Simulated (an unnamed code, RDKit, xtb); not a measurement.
**C3H10OSi2: ranking a sample of isomers**

A sample of isomers of C3H10OSi2 is drawn. Aim: find which of them has the lowest free energy at 298.15 K, then its properties. The sample is small against all isomers, and the most stable one of this formula need not be in it.

The funnel: GFN2-xTB relaxations, single points with a density functional, relaxations at PBE-D3(BJ)/def2-SVP, harmonic vibrations (at GFN2-xTB), and a last energy at a higher level. All values are calculated.

## 1. Drawing up candidates

Isomers were taken from a list of plausible structures; this is a sample, not all of them. That gives 14 candidates.

```
label                   SMILES     spin
 c220      C=C[Si@H]([SiH3])OC  singlet
 c247       [SiH3]O[SiH2]C1CC1  singlet
 c290       [SiH3]OC1C[SiH2]C1  singlet
 c297      C=C[Si@H](C)[SiH2]O  singlet
 c405    C[Si@H](O)/C=C/[SiH3]  singlet
 c466        C=CC[SiH2]O[SiH3]  singlet
 c574      C=C[Si@H](O)C[SiH3]  singlet
 c626      O=CCC([SiH3])[SiH3]  singlet
 c702      O[Si@@H]1CC[SiH2]C1  singlet
 c732        [SiH3]O[SiH]1CCC1  singlet
 c885  CO[SiH2][C@@H]1C[SiH2]1  singlet
 c928      CO[Si@@H]1CC[SiH2]1  singlet
 c956     O[Si@H]([SiH3])C1CC1  singlet
 c997       C[Si]1(C)OC[SiH2]1  singlet
```

Candidates are built by distance geometry, with a force field where one applies, in up to four conformers (letters a to d).

## 2. First filter: tight binding

All 47 starts are relaxed the same way. One of them, c956b (taken from a list of plausible isomers, embedded by distance geometry and MMFF94), in full:

start.xyz reads:

```xyz
16
c956b
C     -1.587759     1.225708    -0.653494
C     -1.684248     1.158785    -2.169675
C     -2.849975     1.788889    -1.344268
O     -2.751522    -0.166839     1.571845
Si    -1.765688    -0.415507     0.289491
Si     0.292204    -1.145796     0.941705
H     -2.814065     0.785460     1.911591
H     -2.445205    -1.444927    -0.597177
H      0.982920    -0.202306     1.816132
H      0.192374    -2.453945     1.697359
H      1.155132    -1.432866    -0.225578
H     -0.900085     1.908674    -0.216023
H     -1.914756     0.245305    -2.690564
H     -1.101430     1.847145    -2.720210
H     -2.949796     2.837571    -1.324568
H     -3.724475     1.199507    -1.292979
```

On the command line:

```
$ xtb start.xyz --gfn 2 --opt
```

Standard output, shortened:

```text
* xtb version 6.7.1
[...]
          :  # basis functions                  46          :
[...]
          :  # electrons                        36          :
[...]
          :  Hamiltonian                  GFN2-xTB          :
[...]
          :  net charge                          0          :
          :  unpaired electrons                  0          :
[...]
   *** convergence criteria satisfied after 14 iterations ***
[...]
   *** GEOMETRY OPTIMIZATION CONVERGED AFTER 28 ITERATIONS ***
[...]
   *** convergence criteria satisfied after 3 iterations ***
[...]
         ::                     SUMMARY                     ::
         :::::::::::::::::::::::::::::::::::::::::::::::::::::
         :: total energy             -19.053061975422 Eh    ::
         :: gradient norm              0.000644900408 Eh/a0 ::
         :: HOMO-LUMO gap              4.437838113261 eV    ::
         ::.................................................::
         :: SCC energy               -19.277817374877 Eh    ::
         :: -> isotropic ES            0.045177495627 Eh    ::
         :: -> anisotropic ES          0.004142416801 Eh    ::
         :: -> anisotropic XC          0.007803650498 Eh    ::
         :: -> dispersion             -0.010895007855 Eh    ::
         :: repulsion energy           0.224755399455 Eh    ::
         :: add. restraining           0.000000000000 Eh    ::
         :: total charge              -0.000000000000 e     ::
         :::::::::::::::::::::::::::::::::::::::::::::::::::::
[...]
        18        2.0000           -0.3594757              -9.7818 (HOMO)
        19                         -0.1963882              -5.3440 (LUMO)
[...]
     #   Z          covCN         q      C6AA      α(0)
     1   6          3.754    -0.136    23.171     6.864
     2   6          3.812    -0.065    21.743     6.637
     3   6          3.810    -0.062    21.676     6.627
     4   8          1.575    -0.503    22.999     6.471
     5  14          3.519     0.449   101.200    19.428
     6  14          3.698     0.372   100.380    19.189
     7   1          0.808     0.297     0.730     1.341
     8   1          0.914    -0.106     5.777     3.759
     9   1          0.917    -0.101     5.590     3.698
    10   1          0.917    -0.113     6.057     3.849
    11   1          0.917    -0.128     6.677     4.041
    12   1          0.925     0.011     2.875     2.652
    13   1          0.926     0.015     2.809     2.621
    14   1          0.926     0.025     2.662     2.552
[...]
     #   Z sym  total        # sym  WBO       # sym  WBO       # sym  WBO
 ---------------------------------------------------------------------------
     1   6      3.916 --     2      0.983    12      0.982     3      0.975
                             5      0.872
     2   6      3.949 --     3      0.995    13      0.986     1      0.983
                            14      0.981
     3   6      3.949 --     2      0.995    16      0.984    15      0.980
                             1      0.975
     4   8      2.147 --     5      1.171     7      0.889
     5  14      3.857 --     4      1.171     8      0.878     1      0.872
                             6      0.814
     6  14      3.622 --    10      0.904    11      0.902     9      0.901
                             5      0.814
     7   1      0.912 --     4      0.889
     8   1      0.989 --     5      0.878
[...]
molecular dipole:
                 x           y           z       tot (Debye)
 q only:       -0.258      -0.026       0.066
   full:       -0.586       0.412      -0.054       1.824
molecular quadrupole (traceless):
[...]
          | TOTAL ENERGY              -19.053061975422 Eh   |
          | GRADIENT NORM               0.000644900408 Eh/α |
          | HOMO-LUMO GAP               4.437838113261 eV   |
           -------------------------------------------------
[...]
```

## 3. The minima found

47 of the 47 relaxations converged; 4 ended on a minimum already found. 43 distinct structures remain, the lowest 22 here:

```
label  start           SMILES after     spin  energy (kcal/mol)
c247b  drawn     [SiH3]O[SiH2]C1CC1  singlet                0.0
c247a  drawn     [SiH3]O[SiH2]C1CC1  singlet                0.2
c247c  drawn     [SiH3]O[SiH2]C1CC1  singlet                0.4
c247d  drawn     [SiH3]O[SiH2]C1CC1  singlet                0.5
c732d  drawn      [SiH3]O[SiH]1CCC1  singlet                2.6
c732c  drawn      [SiH3]O[SiH]1CCC1  singlet                2.6
c732a  drawn      [SiH3]O[SiH]1CCC1  singlet                2.7
c466a  drawn      C=CC[SiH2]O[SiH3]  singlet                4.8
c466b  drawn      C=CC[SiH2]O[SiH3]  singlet                5.3
c466c  drawn      C=CC[SiH2]O[SiH3]  singlet                5.5
c290a  drawn     [SiH3]OC1C[SiH2]C1  singlet               32.9
c702a  drawn    O[Si@@H]1CC[SiH2]C1  singlet               35.7
c702b  drawn    O[Si@@H]1CC[SiH2]C1  singlet               36.0
c702c  drawn    O[Si@@H]1CC[SiH2]C1  singlet               36.1
c956b  drawn   O[Si@H]([SiH3])C1CC1  singlet               48.7
c956c  drawn   O[Si@H]([SiH3])C1CC1  singlet               49.0
c956a  drawn   O[Si@H]([SiH3])C1CC1  singlet               50.0
c928b  drawn    CO[Si@@H]1CC[SiH2]1  singlet               55.0
c405b  drawn  C[Si@H](O)/C=C/[SiH3]  singlet               55.2
c405a  drawn  C[Si@H](O)/C=C/[SiH3]  singlet               55.3
c405c  drawn  C[Si@H](O)/C=C/[SiH3]  singlet               55.3
c405d  drawn  C[Si@H](O)/C=C/[SiH3]  singlet               55.3
```

## 4. Second filter: single points

A choice of the minima (the low ones first, few conformers of a pattern, up to a cap) and the lowest that fell apart get a single point at r2SCAN-D4/def2-SVP on the tight-binding geometry, and one at HF/STO-3G for comparison. The lowest singlets are also tried as triplets at the same geometry (label ending in t). Within 30 kcal/mol but not screened, among others: c247c, c247d, c732a, c466c. The first, c247b:

input.yaml reads:

```yaml
crystal:
  periodic: [false, false, false]
  atoms:
    - {symbol: C, position_ang: [-1.177767, -0.006696, 0.672298]}
    - {symbol: C, position_ang: [-2.030389, -0.728373, -0.335684]}
    - {symbol: C, position_ang: [-2.165411, 0.747689, -0.175571]}
    - {symbol: O, position_ang: [0.979344, 0.412916, -1.180228]}
    - {symbol: Si, position_ang: [0.860712, 0.704505, -2.766260]}
    - {symbol: Si, position_ang: [0.675004, 0.189160, 0.395384]}
    - {symbol: H, position_ang: [0.129693, 1.959333, -2.944400]}
    - {symbol: H, position_ang: [0.136597, -0.414235, -3.370217]}
    - {symbol: H, position_ang: [2.238150, 0.795321, -3.240333]}
    - {symbol: H, position_ang: [1.179271, 1.383827, 1.073965]}
    - {symbol: H, position_ang: [1.392947, -1.035284, 0.750263]}
    - {symbol: H, position_ang: [-1.476094, -0.145999, 1.705368]}
    - {symbol: H, position_ang: [-2.827280, -1.363221, 0.024378]}
    - {symbol: H, position_ang: [-1.553909, -1.096941, -1.231813]}
    - {symbol: H, position_ang: [-1.781050, 1.377547, -0.964212]}
    - {symbol: H, position_ang: [-3.056107, 1.137488, 0.296078]}
basis:
  gaussian:
    orbitals: def2-SVP
hamiltonian:
  xc: r2scan
  dispersion: d4
scf:
  lower_state_search: "off"
```

On the command line:

```
$ dft run input.yaml --threads 4 --pin off --max-ram 7830MiB --events-out events.jsonl --progress --plain --runs-dir runs
```

Standard output, shortened:

```text
Warning: RAYON_NUM_THREADS=4 ignored (pool sized by the plan → 4); use --threads N
Functional definition: r2SCAN
  name "r2SCAN"
[...]
1589 factors; their error is unknown
[...]
mean field -21063.96755578 eV, -774.0865300048 hartree, gradient 6.3e-6 eV, S^2 0.000000; 0 other end points of the search recorded, 0 dependent functions left out
reference -21063.96756850 eV, -774.0865304725 hartree; 32, 32 occupied and 110, 110 virtual orbitals, 1589 factors
Total energy: -21064.07205649 eV, -774.0903703353 hartree
Checks for a lower state left out: stability, starts, cluster_reference, orbital_swaps, neighbouring_geometries, increment
```

It took 2.2 s on 4 threads of Arm Neoverse V2, shared host; peak memory 0.19 GiB.

Relative energies in kcal/mol, each column from its lowest structure that stays in one piece:

```
 label              SMILES     spin  GFN2-xTB  HF/STO-3G  r2SCAN-D4/def2-SVP
 c732d   [SiH3]O[SiH]1CCC1  singlet       2.6        0.3                 0.0
 c732c   [SiH3]O[SiH]1CCC1  singlet       2.6        0.0                 0.1
 c466a   C=CC[SiH2]O[SiH3]  singlet       4.8       30.3                 6.5
 c466b   C=CC[SiH2]O[SiH3]  singlet       5.3       31.1                 7.2
 c247a  [SiH3]O[SiH2]C1CC1  singlet       0.2       26.1                 9.3
 c247b  [SiH3]O[SiH2]C1CC1  singlet       0.0       25.5                 9.5
c466at   C=CC[SiH2]O[SiH3]  triplet         –          –               101.5
c732dt   [SiH3]O[SiH]1CCC1  triplet         –          –               151.6
```

Measured from c732d, GFN2-xTB misplaces c247b by 12 kcal/mol against r2SCAN-D4/def2-SVP, so minima dropped on its energies alone could hide the lowest isomer.

## 5. Relaxing the best candidates

3 candidates are relaxed at PBE-D3(BJ)/def2-SVP (chosen among the lowest in one piece, one conformer a pattern). The first, c732d:

input.yaml reads:

```yaml
crystal:
  periodic: [false, false, false]
  atoms:
    - {symbol: C, position_ang: [-1.432440, -0.885243, -1.391164]}
    - {symbol: C, position_ang: [-2.879000, -0.425517, -1.669843]}
    - {symbol: C, position_ang: [-3.126460, 0.449877, -0.423228]}
    - {symbol: O, position_ang: [-0.439725, 0.733576, 0.991632]}
    - {symbol: Si, position_ang: [0.575707, 1.999546, 1.021802]}
    - {symbol: Si, position_ang: [-1.569672, -0.272856, 0.410876]}
    - {symbol: H, position_ang: [-0.218664, 3.221327, 0.902222]}
    - {symbol: H, position_ang: [1.506321, 1.863063, -0.097702]}
    - {symbol: H, position_ang: [1.237459, 1.885417, 2.317556]}
    - {symbol: H, position_ang: [-1.729651, -1.249210, 1.482987]}
    - {symbol: H, position_ang: [-1.268321, -1.944609, -1.573209]}
    - {symbol: H, position_ang: [-0.712000, -0.336291, -1.995740]}
    - {symbol: H, position_ang: [-2.994808, 0.109807, -2.611168]}
    - {symbol: H, position_ang: [-3.556355, -1.277861, -1.679394]}
    - {symbol: H, position_ang: [-3.058567, 1.511553, -0.655926]}
    - {symbol: H, position_ang: [-4.094488, 0.281335, 0.042617]}
basis:
  gaussian:
    orbitals: def2-SVP
hamiltonian:
  xc: {name: PBE}
  dispersion: d3bj
scf:
  lower_state_search: off
relax:
  f_tol: 0.006
```

On the command line:

```
$ dft run input.yaml --threads 4 --pin off --max-ram 7830MiB --events-out events.jsonl --progress --plain --runs-dir runs
```

Standard output:

```text
Warning: RAYON_NUM_THREADS=4 ignored (pool sized by the plan → 4); use --threads N
The last accepted step is kept in runs//last_step.txt (removed where the run ends without a failure and the disk answers)
Functional definition: PBE
  name "PBE"
  parameter kappa = 0.804
  parameter beta = 0.06672455060314922
  exchange = pbe_x(kappa = kappa, mu = beta*pi^2/3)
  correlation = pbe_c(beta = beta)
these checks for a lower state are left out or cut short: stability, starts, cluster_reference, orbital_swaps, neighbouring_geometries, increment
1589 factors; their error is unknown
mean field evaluation 1: about -21036.9360 eV, gradient 8.5e1 eV
mean field evaluation 2: about -20995.1941 eV, gradient 1.6e2 eV
mean field evaluation 4: about -21053.2601 eV, gradient 1.5e1 eV
mean field evaluation 8: about -21053.7173 eV, gradient 1.3e-1 eV
mean field evaluation 16: about -21053.6120 eV, gradient 4.0e-4 eV
mean field -21053.61196937 eV, -773.7059692235 hartree, gradient 2.4e-6 eV, S^2 0.000000; 0 other end points of the search recorded, 0 dependent functions left out
the calculation of the forces begins
reference -21053.61201348 eV, -773.7059708445 hartree; 32, 32 occupied and 110, 110 virtual orbitals, 1589 factors
relax step   1: F+E_penalty+E_count = -21053.99321735 eV  Δ(F+E_penalty+E_count) = +0.000e0 eV  max|allowed force component| = 1.461e0 eV/Å  Δτ_max = 0.0000 Å  (20 SCF iters, accepted)
these checks for a lower state are left out or cut short: stability, starts, cluster_reference, orbital_swaps, neighbouring_geometries, increment
1589 factors; their error is unknown
mean field -21053.88830396 eV, -773.7161243326 hartree, gradient 1.2e-6 eV, S^2 0.000000; 0 other end points of the search recorded, 0 dependent functions left out
the calculation of the forces begins
reference -21053.88834900 eV, -773.7161259876 hartree; 32, 32 occupied and 110, 110 virtual orbitals, 1589 factors
relax step   2: F+E_penalty+E_count = -21054.26510604 eV  Δ(F+E_penalty+E_count) = -2.719e-1 eV  max|allowed force component| = 6.228e-1 eV/Å  Δτ_max = 0.1187 Å  (19 SCF iters, accepted)
these checks for a lower state are left out or cut short: stability, starts, cluster_reference, orbital_swaps, neighbouring_geometries, increment
1589 factors; their error is unknown
mean field evaluation 32: about -21054.0153 eV, gradient 3.0e0 eV
mean field -21053.92719240 eV, -773.7175534564 hartree, gradient 2.4e-6 eV, S^2 0.000000; 0 other end points of the search recorded, 0 dependent functions left out
the calculation of the forces begins
reference -21053.92723758 eV, -773.7175551168 hartree; 32, 32 occupied and 110, 110 virtual orbitals, 1589 factors
relax step   3: F+E_penalty+E_count = -21054.30188583 eV  Δ(F+E_penalty+E_count) = -3.678e-2 eV  max|allowed force component| = 2.188e-1 eV/Å  Δτ_max = 0.0589 Å  (21 SCF iters, accepted)
[... from here on, the SCF cycles and remarks between the steps are left out ...]
relax step   4: F+E_penalty+E_count = -21054.30738826 eV  Δ(F+E_penalty+E_count) = -5.502e-3 eV  max|allowed force component| = 1.035e-1 eV/Å  Δτ_max = 0.0345 Å  (20 SCF iters, accepted)
relax step   5: F+E_penalty+E_count = -21054.30952845 eV  Δ(F+E_penalty+E_count) = -2.140e-3 eV  max|allowed force component| = 3.685e-1 eV/Å  Δτ_max = 0.1836 Å  (19 SCF iters, accepted)
relax step   6: F+E_penalty+E_count = -21054.32891858 eV  Δ(F+E_penalty+E_count) = -1.939e-2 eV  max|allowed force component| = 2.906e-1 eV/Å  Δτ_max = 0.0572 Å  (20 SCF iters, accepted)
relax step   7: F+E_penalty+E_count = -21054.33631415 eV  Δ(F+E_penalty+E_count) = -7.396e-3 eV  max|allowed force component| = 1.267e-1 eV/Å  Δτ_max = 0.0586 Å  (20 SCF iters, accepted)
relax step   8: F+E_penalty+E_count = -21054.33871981 eV  Δ(F+E_penalty+E_count) = -2.406e-3 eV  max|allowed force component| = 6.149e-2 eV/Å  Δτ_max = 0.0517 Å  (20 SCF iters, accepted)
relax step   9: F+E_penalty+E_count = -21054.34031477 eV  Δ(F+E_penalty+E_count) = -1.595e-3 eV  max|allowed force component| = 4.632e-2 eV/Å  Δτ_max = 0.0436 Å  (20 SCF iters, accepted)
relax step  10: F+E_penalty+E_count = -21054.34038473 eV  Δ(F+E_penalty+E_count) = -6.996e-5 eV  max|allowed force component| = 8.241e-2 eV/Å  Δτ_max = 0.0310 Å  (21 SCF iters, accepted)
relax step  11: F+E_penalty+E_count = -21054.34092712 eV  Δ(F+E_penalty+E_count) = -5.424e-4 eV  max|allowed force component| = 3.063e-2 eV/Å  Δτ_max = 0.0290 Å  (21 SCF iters, accepted)
relax step  12: F+E_penalty+E_count = -21054.34103183 eV  Δ(F+E_penalty+E_count) = -1.047e-4 eV  max|allowed force component| = 1.805e-2 eV/Å  Δτ_max = 0.0140 Å  (22 SCF iters, accepted)
relax step  13: F+E_penalty+E_count = -21054.34110610 eV  Δ(F+E_penalty+E_count) = -7.427e-5 eV  max|allowed force component| = 8.939e-3 eV/Å  Δτ_max = 0.0030 Å  (12 SCF iters, accepted)
these checks for a lower state are left out or cut short: stability, starts, cluster_reference, orbital_swaps, neighbouring_geometries, increment
1589 factors; their error is unknown
mean field -21053.95629901 eV, -773.7186231044 hartree, gradient 1.2e-6 eV, S^2 0.000000; 0 other end points of the search recorded, 0 dependent functions left out
the calculation of the forces begins
reference -21053.95634317 eV, -773.7186247272 hartree; 32, 32 occupied and 110, 110 virtual orbitals, 1589 factors
relax step  14: F+E_penalty+E_count = -21054.34112585 eV  Δ(F+E_penalty+E_count) = -1.974e-5 eV  max|allowed force component| = 3.440e-3 eV/Å  Δτ_max = 0.0033 Å  (13 SCF iters, accepted)
Total energy: -21054.34117000 eV, -773.7327668526 hartree
Atom 0 at    -1.366495    -0.826476    -1.419706 Å, force     0.000993     0.000221     0.000824 eV/Å
Atom 1 at    -2.882005    -0.482555    -1.595315 Å, force    -0.002044    -0.000969    -0.002062 eV/Å
Atom 2 at    -3.095453     0.538152    -0.429766 Å, force     0.000589     0.000192     0.001067 eV/Å
Atom 3 at    -0.443537     0.567329     1.216055 Å, force    -0.001379    -0.001206    -0.000706 eV/Å
Atom 4 at     0.522602     1.922933     1.037215 Å, force    -0.001129    -0.001196    -0.000363 eV/Å
Atom 5 at    -1.610726    -0.314183     0.392889 Å, force     0.003440     0.003243     0.001242 eV/Å
Atom 6 at    -0.321550     3.157017     0.853921 Å, force     0.000190     0.000232    -0.000316 eV/Å
Atom 7 at     1.428398     1.776546    -0.157497 Å, force    -0.000053     0.000277    -0.000135 eV/Å
Atom 8 at     1.354131     2.068221     2.277589 Å, force     0.000243     0.000188     0.000186 eV/Å
Atom 9 at    -1.985981    -1.449695     1.302708 Å, force    -0.000664    -0.001552     0.001153 eV/Å
Atom 10 at    -1.045333    -1.845231    -1.709590 Å, force    -0.000388     0.000028    -0.000395 eV/Å
Atom 11 at    -0.730912    -0.091046    -1.957261 Å, force     0.000494    -0.000617    -0.000666 eV/Å
Atom 12 at    -3.155153    -0.098927    -2.601206 Å, force     0.000582     0.000310     0.000601 eV/Å
Atom 13 at    -3.498562    -1.389633    -1.421739 Å, force     0.000287     0.000423    -0.000078 eV/Å
Atom 14 at    -2.832008     1.567264    -0.754289 Å, force    -0.000855     0.000523     0.000111 eV/Å
Atom 15 at    -4.098081     0.564199     0.038310 Å, force    -0.000305    -0.000098    -0.000463 eV/Å
Dipole moment:    -0.056981     0.061361    -0.183909 e Å
Checks for a lower state left out: stability, starts, cluster_reference, orbital_swaps, neighbouring_geometries, increment
```

Wall time 18 s (4 threads of Arm Neoverse V2, shared host); peak memory 0.19 GiB.

Energy change by step (eV): 0.0000, -0.2719, -0.3087, -0.3142, -0.3163, -0.3357, -0.3431, -0.3455, -0.3471, -0.3472, -0.3477, -0.3478, -0.3479, -0.3479.

After the run. Bond lengths: C1–C2 1.564 Å, C2–C3 1.564 Å, O4–Si5 1.674 Å, C1–Si6 1.899 Å, C3–Si6 1.899 Å, O4–Si6 1.678 Å, Si5–H7 1.506 Å, Si5–H8 1.506 Å, Si5–H9 1.500 Å, Si6–H10 1.503 Å, C1–H11 1.107 Å, C1–H12 1.111 Å, C2–H13 1.111 Å, C2–H14 1.110 Å, C3–H15 1.111 Å, C3–H16 1.107 Å. Some angles: C1–C2–C3 101.1°, C2–C1–Si6 85.6°, C2–C3–Si6 85.6°, Si5–O4–Si6 140.7°, C1–Si6–C3 78.9°, C1–Si6–O4 121.4°, C3–Si6–O4 121.4°, C1–C2–H13 114.6°, C1–C2–H14 109.9°, C3–C2–H13 114.6°.

(Part 1 of 2 ends here.)
